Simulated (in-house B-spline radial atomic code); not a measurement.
# S¹⁰⁺: density, ELF and screening along the radius

Aim: the shell structure of S¹⁰⁺ in the radial density, the electron localisation function and the screened nuclear charge, under several settings.

Program: in-house B-spline radial atomic code version 1. Level of theory: several methods, spin-polarised, as named in each step; spherical all-electron atom at the radial basis limit. These are calculated values, not measurements, unless marked.

**1. What is computed**

* element: sulfur (Z = 16)
* charge: +10
* electrons: 6
* configuration: [He] 2s2 2p2
* nucleus: point (non-relativistic runs) or finite (X2C runs)

Outer shells as boxes (Hund's rule):

[He] 2s2 2p2
```
[He] core
2s [↑↓]
2p [↑ ][↑ ][  ]
```

Where spins are not typed, each open shell is filled with up spins first.

**2. PBE, X2C, [He] 2s2 2p2**

The run's settings:

```ini
Z = 16
electrons = 6.0
configuration = [He] 2s2 2p2
hamiltonian = x2c
method = pbe,pbe
spin_polarised = True
nucleus = fermi
rms_radius = 3.2611
mass_number = 32
atomic_mass = 31.97207117354
speed_of_light = 137.035999084
```

The run is started by

```sh
$ python run_scf.py task.json out
```

The settings of every run stand in task.json; they run in order.

From the run's result record (rounded, not every field):

```text
status: converged
scf [iteration, energy, orbital gradient]:
  - [1, -333.755020698, 0.772]
  - [2, -335.966179066, 0.0805]
  - [3, -335.989393722, 0.0359]
  - [4, -335.993971325, 0.016]
  - [5, -335.995067984, 0.00173]
  - [6, -335.995083596, 2.25e-05]
  - [7, -335.995083596, 3.24e-07]
  - [8, -335.995083596, 4.87e-09]
energy [hartree]: {"total": -335.995083596, "kinetic": 337.950915594, "nuclear": -719.998183359, "coulomb": 62.379631301, "xc": -16.3274471329}
orbitals [hartree, bohr; first row names the columns]:
  - ["name", "occ", "eps", "<r>", "<r^2>", "<1/r>", "r_max"]
  - ["1s up", 1.0, -102.82595, 0.09637, 0.012496, 15.778, 0.063044]
  - ["1s down", 1.0, -102.60605, 0.096172, 0.01244, 15.803, 0.062979]
  - ["2s up", 1.0, -19.082828, 0.4291, 0.21611, 3.4599, 0.36347]
  - ["2s down", 1.0, -18.643069, 0.43323, 0.2204, 3.4178, 0.36572]
  - ["2p up", 2.0, -17.543312, 0.37742, 0.17317, 3.3661, 0.29492]
sum_r [bohr^k]: {"-1": 45.19112, "1": 1.809722, "2": 0.8077889}
radius_at_0.001 [bohr]: 1.248
radius_enclosing_fraction [bohr]: {"0.5": 0.2819, "0.9": 0.5838, "0.99": 0.878}
slater [hartree]:
  F0(2s up,2s up): 2.1057
  F0(2s up,2s down): 2.0957
  F0(2s up,2p up): 2.2262
  G1(2s up,2p up): 1.2852
  F0(2s down,2s down): 2.0859
  F0(2s down,2p up): 2.2143
  F0(2p up,2p up): 2.4134
  F2(2p up,2p up): 1.148
```

It took 0.07 s on 1 thread, shared host.

radius_at_0.001 is where the density falls to 0.001 electrons per bohr³.

Fields along the radius, from the same record (one point in 2):

```csv
r (bohr),4πr²n (1/bohr),ELF,screened charge r·V (e),reduced gradient s,4πr²(n↑−n↓)
0.00766,1.686,1.000,15.66,0.4733,-0.0001825
0.0104,2.806,1.000,15.54,0.4617,-0.00005
0.0140,4.474,1.000,15.38,0.4622,0.0006751
0.0190,6.942,0.9999,15.17,0.4748,0.003495
0.0257,10.15,0.9999,14.91,0.5012,0.01255
0.0347,13.76,0.9997,14.58,0.5453,0.03899
0.0470,16.93,0.9990,14.18,0.6156,0.1118
0.0635,18.20,0.9951,13.73,0.7241,0.2927
0.0859,16.48,0.9614,13.25,0.8874,0.7011
0.116,12.34,0.6604,12.74,1.076,1.493
0.157,8.551,0.1785,12.20,1.002,2.767
0.213,8.002,0.2233,11.61,0.4749,4.270
0.288,9.740,0.6890,11.01,0.4013,5.105
0.389,9.486,0.8871,10.49,0.6794,4.360
0.527,5.680,0.8903,10.16,1.216,2.363
0.712,1.810,0.7398,10.03,2.429,0.7103
0.964,0.2506,0.2270,10.00,6.137,0.09652
1.30,0.01205,0.006710,10.00,21.51,0.004738
```

**3. Hartree-Fock, X2C, [He] 2s2 2p2**

The settings differ from step 2 so:

```diff
@@ -4,3 +4,3 @@
 hamiltonian = x2c
-method = pbe,pbe
+method = hf
 spin_polarised = True
```

Results of the run:

```text
status: converged
iterations: 8
energy [hartree]: {"total": -335.966095978, "kinetic": 338.070604058, "nuclear": -720.127462212, "coulomb": 61.1946322419, "exact_exchange": -15.1038700664}
orbitals [hartree, bohr; first row names the columns]:
  - ["name", "occ", "eps", "<r>"]
  - ["1s up", 1.0, -106.74154, 0.096151]
  - ["1s down", 1.0, -106.37462, 0.095743]
  - ["2s up", 1.0, -20.209403, 0.42797]
  - ["2s down", 1.0, -19.338216, 0.43446]
  - ["2p up", 2.0, -18.60578, 0.37718]
sum_r [bohr^k]: {"-1": 45.19875, "1": 1.808677, "2": 0.8062117}
```

Run time: 0.09 s. Hardware: 1 thread, shared host.

Fields along the radius, from the same record (one point in 4):

```csv
r (bohr),4πr²n (1/bohr),ELF,screened charge r·V (e),reduced gradient s,4πr²(n↑−n↓)
0.00767,1.687,1.000,15.66,0.4719,0.0003139
0.0140,4.468,1.000,15.38,0.4609,0.001953
0.0257,10.15,0.9999,14.91,0.4999,0.01513
0.0470,16.95,0.9990,14.18,0.6144,0.1139
0.0861,16.48,0.9616,13.24,0.8893,0.6977
0.158,8.470,0.1716,12.19,0.9974,2.794
0.288,9.741,0.6916,11.01,0.4001,5.133
0.528,5.665,0.8900,10.16,1.219,2.349
0.966,0.2407,0.2187,10.00,6.291,0.08800
```

**4. OLYP, X2C, [He] 2s2 2p2**

The settings differ from step 3 so:

```diff
@@ -4,3 +4,3 @@
 hamiltonian = x2c
-method = hf
+method = optx,lyp
 spin_polarised = True
```

Results of the run:

```text
status: converged
iterations: 8
energy [hartree]: {"total": -336.153857631, "kinetic": 338.078766884, "nuclear": -720.145540924, "coulomb": 62.4089471829, "xc": -16.4960307736}
orbitals [hartree, bohr; first row names the columns]:
  - ["name", "occ", "eps", "<r>"]
  - ["1s up", 1.0, -102.83282, 0.096355]
  - ["1s down", 1.0, -102.63409, 0.096036]
  - ["2s up", 1.0, -19.135175, 0.42836]
  - ["2s down", 1.0, -18.647675, 0.43347]
  - ["2p up", 2.0, -17.585003, 0.37715]
sum_r [bohr^k]: {"-1": 45.20015, "1": 1.808525, "2": 0.8066443}
```

It took 0.07 s on 1 thread, shared host.

Fields along the radius, from the same record (one point in 4):

```
r (bohr)  4πr²n (1/bohr)     ELF  screened charge r·V (e)  reduced gradient s  4πr²(n↑−n↓)
 0.00766           1.685   1.000                    15.66              0.4726   -0.0002440
  0.0140           4.472   1.000                    15.38              0.4616    0.0004823
  0.0257           10.15  0.9999                    14.91              0.5006      0.01189
  0.0470           16.94  0.9990                    14.18              0.6150       0.1094
  0.0860           16.48  0.9613                    13.24              0.8885       0.6975
   0.157           8.534  0.1775                    12.20               1.003        2.768
   0.288           9.753  0.6899                    11.01              0.3993        5.123
   0.527           5.679  0.8903                    10.16               1.224        2.360
   0.964          0.2505  0.2270                    10.00               6.078      0.09482
```

**5. Hartree-Fock, non-rel., [He] 2s1 2p2 3s1**

The run's settings:

```ini
Z = 16
electrons = 6.0
configuration = [He] 2s1 2p2 3s1
hamiltonian = nr
method = hf
spin_polarised = True
```

Results of the run:

```text
status: converged
iterations: 8
energy [hartree]: {"total": -323.64112828, "kinetic": 323.641128191, "nuclear": -687.167121986, "coulomb": 54.3327653645, "exact_exchange": -14.44789985}
orbitals [hartree, bohr; first row names the columns]:
  - ["name", "occ", "eps", "<r>"]
  - ["1s up", 1.0, -107.98719, 0.096614]
  - ["1s down", 1.0, -107.26878, 0.096447]
  - ["2s up", 1.0, -21.187055, 0.42105]
  - ["2p up", 2.0, -19.685589, 0.3703]
  - ["3s up", 1.0, -7.9420586, 1.0509]
sum_r [bohr^k]: {"-1": 42.94795, "1": 2.405582, "2": 1.812203}
```

Wall time 0.05 s (1 thread, shared host).

Fields along the radius, from the same record (one point in 4):

```csv
r (bohr),4πr²n (1/bohr),ELF,screened charge r·V (e),reduced gradient s,4πr²(n↑−n↓)
0.00961,2.248,1.000,15.59,0.4142,0.1276
0.0190,6.512,0.9999,15.21,0.4567,0.3668
0.0374,14.06,0.9996,14.56,0.5520,0.7753
0.0738,17.48,0.9879,13.61,0.7863,1.037
0.146,9.335,0.2963,12.53,1.086,2.545
0.287,8.219,0.6996,11.37,0.5120,7.876
0.567,3.182,0.3227,10.49,1.542,3.182
1.12,1.205,0.9258,10.07,1.290,1.205
2.21,0.01840,1.000,10.00,14.65,0.01840
```

**6. The runs side by side**

| run | total energy (hartree) | highest level (eV) | radius holding 50 / 90 / 99 % (bohr) | radius at n = 0.001 (bohr) | ELF minima on the full grid (bohr) |
| --- | --- | --- | --- | --- | --- |
| PBE, X2C, [He] 2s2 2p2 | -335.9951 | -477.38 | 0.282 / 0.584 / 0.878 | 1.25 | 0.18 |
| Hartree-Fock, X2C, [He] 2s2 2p2 | -335.9661 | -506.29 | 0.282 / 0.583 / 0.875 | 1.24 | 0.18 |
| OLYP, X2C, [He] 2s2 2p2 | -336.1539 | -478.51 | 0.282 / 0.583 / 0.878 | 1.25 | 0.18 |
| Hartree-Fock, non-rel., [He] 2s1 2p2 3s1 | -323.6411 | -216.11 | 0.295 / 0.978 / 1.63 | 2.01 | 0.17, 0.67 |

What this shows: In the first run ELF has 1 minimum on the grid, which marks the borders between shells. On the record's full grid the screened charge (r times the electrostatic potential) falls from 15.9 near the nucleus to 10.00 at 1.5 bohr; far out it tends to the net charge, 10. The radius that holds 99 % of the electrons runs from 0.875 bohr (Hartree-Fock, X2C, [He] 2s2 2p2) to 1.63 bohr (Hartree-Fock, non-rel., [He] 2s1 2p2 3s1). The grid is coarse (about 16 % a step), so the places of minima are rough. For X2C runs ELF uses the non-relativistic kinetic energy density, and the fields carry no picture-change correction.
